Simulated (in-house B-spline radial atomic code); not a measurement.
# Excitations of Ra²⁶⁺ as exact exchange is dialled in

Aim: follow the lowest excitations, the threshold and the polarisability of Ra²⁶⁺ as the share of exact exchange in a PBE hybrid goes from none to all.

Method: linear response of a closed shell, each method with its own adiabatic kernel; spin-free one-electron X2C, finite nucleus; B-spline basis; no spin-orbit coupling, no double excitations; only terms of natural parity, (−1)^L, with L up to 3 are computed. Code: in-house B-spline radial atomic code version 1.

### 1 The atom as given

```
element       : radium (Z = 88)
charge        : +26
configuration : [Kr] 4d10 4f14 5s2
runs          : 0 % exact exchange; 10 % exact exchange; 20 % exact exchange; 30 % exact exchange; 40 % exact exchange; 50 % exact exchange; 60 % exact exchange; 70 % exact exchange; 80 % exact exchange; 90 % exact exchange; 100 % exact exchange
```

The outer shells:

Ra²⁶⁺
```
[Kr] core
4d [↑↓][↑↓][↑↓][↑↓][↑↓]
4f [↑↓][↑↓][↑↓][↑↓][↑↓][↑↓][↑↓]
5s [↑↓]
```

Rows of excitations, here in order of energy, give L, multiplicity, 0 for full response or 1 for Tamm-Dancoff, hole, particle, weight of that channel, energy (hartree) and multipole strength; threshold is minus the highest occupied level of the method. polarisability lists the dipole (1), quadrupole (2) and octupole (3) values; f_sum adds the dipole strengths of the shells that respond, at most the outer three principal shells; real and imaginary give α at real and imaginary frequencies.

### 2 0 % exact exchange

Input settings:

```ini
Z = 88
electrons = 62.0
configuration = [Kr] 4d10 4f14 5s2
hamiltonian = x2c
method = pbeh
box_radius = 4.55
exact_exchange_fraction = 0.0
rms_radius = 5.7211
intervals = 65
```

Run with:

```bash
> python run_td.py task.json out
```

task.json lists these runs, among others, and the program works through them in turn.

Main fields of the result record, rounded:

```text
{
  "status": "converged",
  "c6 [hartree bohr^6]": 0.1351755,
  "f_sum": 55.4187,
  "imaginary [hartree, bohr^3]": {
    "u": [0.0, 4.21, 9.82, 16.8, 28.1, 42.1, 63.1, 98.2, 140.0, 210.0, 351.0, 701.0],
    "alpha": [0.166023, 0.100329, 0.0544927, 0.0353936, 0.0213065, 0.0130092, 0.00734616, 0.00368083, 0.00204228, 0.00101113, 0.000398569, 0.000107395]
  },
  "real [hartree, bohr^3]": {"omega": [0.393, 0.984, 1.57, 2.16, 2.75, 3.15, 3.54], "alpha": [0.167243, 0.174094, 0.188897, 0.218013, 0.280775, 0.379977, 0.673932]},
  "excitations": [
    [1, 3, 0, "5s", "5p", 1.0, 3.46368, 0.0],
    [1, 3, 1, "5s", "5p", 1.0, 3.4658, 0.0],
    [1, 1, 0, "5s", "5p", 0.995, 3.93433, 1.8427],
    [1, 1, 1, "5s", "5p", 0.998, 3.98131, 2.2104],
    [2, 3, 0, "4f", "5p", 0.998, 6.6765, 0.0],
    [2, 3, 1, "4f", "5p", 0.998, 6.67744, 0.0],
    [2, 1, 0, "4f", "5p", 0.998, 6.78695, 0.16287],
    [2, 1, 1, "4f", "5p", 0.999, 6.78875, 0.16909],
    [2, 3, 0, "5s", "5d", 0.999, 7.70157, 0.0],
    [2, 3, 1, "5s", "5d", 0.998, 7.70265, 0.0],
    [2, 1, 0, "5s", "5d", 0.999, 7.91226, 1.8649],
    [2, 1, 1, "5s", "5d", 0.999, 7.91655, 1.9219],
    [1, 3, 0, "4f", "5d", 1.0, 10.8964, 0.0],
    [1, 3, 1, "4f", "5d", 1.0, 10.8975, 0.0],
    "... 82 more rows left out ..."
  ],
  "polarisability [au]": {"1": 0.1660227, "2": 0.04272128, "3": 0.01625994},
  "threshold [hartree]": 30.54905,
  "highest [hartree]": ["5s", -30.54905],
  "lowest_empty [hartree]": -26.98677,
  "responding_from_n": 3,
  "orbital_gaps [hartree]": {"5s-6s": 12.70319, "5s-5p": 3.562284, "5s-5d": 7.794337, "5s-5f": 12.1434}
}
```

Run time: 3.8 s. Hardware: 1 thread of Arm Neoverse N1, shared host; peak memory 0.19 GiB.

The first dipole-allowed state is 5s→5p ¹P, 107.06 eV (f = 1.84). Without spin-orbit coupling the levels of so heavy an atom are a model. α = 0.1660 bohr³.

The states in eV; those that feel the box are left out:

```
   state  weight  full (eV)  Tamm-Dancoff (eV)      f
5s→5p ³P    1.00     94.251             94.309      -
5s→5p ¹P    0.99     107.06             108.34   1.84
4f→5p ³D    1.00     181.68             181.70      -
4f→5p ¹D    1.00     184.68             184.73      -
5s→5d ³D    1.00     209.57             209.60      -
5s→5d ¹D    1.00     215.30             215.42      -
4f→5d ³P    1.00     296.51             296.54      -
4f→5d ³F    1.00     297.32             297.33      -
4f→5d ¹F    1.00     298.77             298.77      -
4f→5d ¹P    1.00     302.85             303.11  0.864
5s→5f ³F    1.00     328.03             328.05      -
5s→5f ¹F    1.00     330.76             330.78      -
5s→6s ³S    1.00     344.64             344.64      -
5s→6s ¹S    0.99     347.34             347.41      -
```

### 3 10 % exact exchange

Changes to the settings of step 2:

```diff
@@ -6,3 +6,3 @@
 box_radius = 4.55
-exact_exchange_fraction = 0.0
+exact_exchange_fraction = 0.1
 rms_radius = 5.7211
```

Main fields:

```text
{
  "status": "converged",
  "c6 [hartree bohr^6]": 0.1358937,
  "f_sum": 55.4198,
  "excitations": [
    [1, 3, 0, "5s", "5p", 1.0, 3.44409, 0.0],
    [1, 3, 1, "5s", "5p", 1.0, 3.4468, 0.0],
    [1, 1, 0, "5s", "5p", 0.995, 3.91702, 1.8446],
    [1, 1, 1, "5s", "5p", 0.998, 3.96232, 2.2026],
    [2, 3, 0, "4f", "5p", 0.998, 6.71192, 0.0],
    [2, 3, 1, "4f", "5p", 0.998, 6.71291, 0.0],
    [2, 1, 0, "4f", "5p", 0.998, 6.82283, 0.16154],
    [2, 1, 1, "4f", "5p", 0.999, 6.82459, 0.16764],
    "... 88 more rows left out ..."
  ],
  "polarisability [au]": {"1": 0.1670663, "2": 0.04272312, "3": 0.01626032},
  "threshold [hartree]": 30.58572,
  "highest [hartree]": ["5s", -30.58572],
  "lowest_empty [hartree]": -26.92389,
  "orbital_gaps [hartree]": {"5s-6s": 12.78651, "5s-5p": 3.661836, "5s-5d": 7.904277, "5s-5f": 12.25054}
}
```

It took 5.1 s on 1 thread of Arm Neoverse N1, shared host; peak memory 0.19 GiB.

The first dipole-allowed state is 5s→5p ¹P, 106.59 eV (f = 1.84). Without spin-orbit coupling the levels of so heavy an atom are a model. α = 0.1671 bohr³.

### 4 20 % exact exchange

Changes to the settings of step 3:

```diff
@@ -6,3 +6,3 @@
 box_radius = 4.55
-exact_exchange_fraction = 0.1
+exact_exchange_fraction = 0.2
 rms_radius = 5.7211
```

Main fields:

```text
{
  "status": "converged",
  "c6 [hartree bohr^6]": 0.1366311,
  "f_sum": 55.4209,
  "excitations": [
    [1, 3, 0, "5s", "5p", 1.0, 3.42437, 0.0],
    [1, 3, 1, "5s", "5p", 1.0, 3.42778, 0.0],
    [1, 1, 0, "5s", "5p", 0.995, 3.89961, 1.8464],
    [1, 1, 1, "5s", "5p", 0.998, 3.94331, 2.1949],
    [2, 3, 0, "4f", "5p", 0.998, 6.74732, 0.0],
    [2, 3, 1, "4f", "5p", 0.998, 6.74838, 0.0],
    [2, 1, 0, "4f", "5p", 0.998, 6.85869, 0.16006],
    [2, 1, 1, "4f", "5p", 0.998, 6.86044, 0.16603],
    [2, 3, 0, "5s", "5d", 0.998, 7.69585, 0.0],
    [2, 3, 1, "5s", "5d", 0.998, 7.69693, 0.0],
    [2, 1, 0, "5s", "5d", 0.998, 7.90661, 1.876],
    [2, 1, 1, "5s", "5d", 0.998, 7.91096, 1.9335],
    [1, 3, 0, "4f", "5d", 1.0, 10.9996, 0.0],
    [1, 3, 1, "4f", "5d", 1.0, 11.0008, 0.0],
    [3, 3, 0, "4f", "5d", 0.999, 11.0538, 0.0],
    [3, 3, 1, "4f", "5d", 0.999, 11.0543, 0.0],
    "... 80 more rows left out ..."
  ],
  "polarisability [au]": {"1": 0.1681323, "2": 0.04272598, "3": 0.01626114},
  "threshold [hartree]": 30.62234,
  "highest [hartree]": ["5s", -30.62234],
  "lowest_empty [hartree]": -26.86114,
  "orbital_gaps [hartree]": {"5s-6s": 12.86955, "5s-5p": 3.761204, "5s-5d": 8.013937, "5s-5f": 12.35731}
}
```

It took 5.2 s on 1 thread of Arm Neoverse N1, shared host; peak memory 0.19 GiB.

Lowest ¹P state: 5s→5p ¹P at 106.11 eV, oscillator strength 1.85. Without spin-orbit coupling the levels of so heavy an atom are a model. α = 0.1681 bohr³.

### 5 30 % exact exchange

Changes to the settings of step 4:

```diff
@@ -6,3 +6,3 @@
 box_radius = 4.55
-exact_exchange_fraction = 0.2
+exact_exchange_fraction = 0.3
 rms_radius = 5.7211
```

Main fields:

```text
{
  "status": "converged",
  "c6 [hartree bohr^6]": 0.1373885,
  "f_sum": 55.422,
  "excitations": [
    [1, 3, 0, "5s", "5p", 1.0, 3.4045, 0.0],
    [1, 3, 1, "5s", "5p", 1.0, 3.40875, 0.0],
    [1, 1, 0, "5s", "5p", 0.995, 3.88209, 1.8483],
    [1, 1, 1, "5s", "5p", 0.998, 3.92428, 2.1871],
    [2, 3, 0, "4f", "5p", 0.998, 6.78271, 0.0],
    [2, 3, 1, "4f", "5p", 0.998, 6.78384, 0.0],
    [2, 1, 0, "4f", "5p", 0.998, 6.89453, 0.15839],
    [2, 1, 1, "4f", "5p", 0.998, 6.89627, 0.16423],
    "... 88 more rows left out ..."
  ],
  "polarisability [au]": {"1": 0.1692214, "2": 0.04272984, "3": 0.01626239},
  "threshold [hartree]": 30.65891,
  "highest [hartree]": ["5s", -30.65891],
  "lowest_empty [hartree]": -26.79852,
  "orbital_gaps [hartree]": {"5s-6s": 12.95233, "5s-5p": 3.860388, "5s-5d": 8.123319, "5s-5f": 12.46371}
}
```

It took 5.2 s on 1 thread of Arm Neoverse N1, shared host; peak memory 0.19 GiB.

Lowest ¹P state: 5s→5p ¹P at 105.64 eV, oscillator strength 1.85. Without spin-orbit coupling the levels of so heavy an atom are a model. α = 0.1692 bohr³.

### 6 40 % exact exchange

Changes to the settings of step 5:

```diff
@@ -6,3 +6,3 @@
 box_radius = 4.55
-exact_exchange_fraction = 0.3
+exact_exchange_fraction = 0.4
 rms_radius = 5.7211
```

Main fields:

```text
{
  "status": "converged",
  "c6 [hartree bohr^6]": 0.1381663,
  "f_sum": 55.4231,
  "excitations": [
    [1, 3, 0, "5s", "5p", 1.0, 3.3845, 0.0],
    [1, 3, 1, "5s", "5p", 1.0, 3.3897, 0.0],
    [1, 1, 0, "5s", "5p", 0.995, 3.86446, 1.8501],
    [1, 1, 1, "5s", "5p", 0.998, 3.90524, 2.1792],
    [2, 3, 0, "4f", "5p", 0.998, 6.81809, 0.0],
    [2, 3, 1, "4f", "5p", 0.998, 6.81931, 0.0],
    [2, 1, 0, "4f", "5p", 0.998, 6.93035, 0.15653],
    [2, 1, 1, "4f", "5p", 0.998, 6.9321, 0.16223],
    [2, 3, 0, "5s", "5d", 0.998, 7.68996, 0.0],
    [2, 3, 1, "5s", "5d", 0.998, 7.69109, 0.0],
    [2, 1, 0, "5s", "5d", 0.998, 7.90082, 1.8879],
    [2, 1, 1, "5s", "5d", 0.998, 7.90528, 1.9458],
    "... 84 more rows left out ..."
  ],
  "polarisability [au]": {"1": 0.170334, "2": 0.04273468, "3": 0.01626406},
  "threshold [hartree]": 30.69541,
  "highest [hartree]": ["5s", -30.69541],
  "lowest_empty [hartree]": -26.73602,
  "orbital_gaps [hartree]": {"5s-6s": 13.03485, "5s-5p": 3.959389, "5s-5d": 8.232422, "5s-5f": 12.56974}
}
```

Run time: 5.2 s. Hardware: 1 thread of Arm Neoverse N1, shared host; peak memory 0.19 GiB.

The first dipole-allowed state is 5s→5p ¹P, 105.16 eV (f = 1.85). Without spin-orbit coupling the levels of so heavy an atom are a model. α = 0.1703 bohr³.

(Continued in part 2 of 2.)
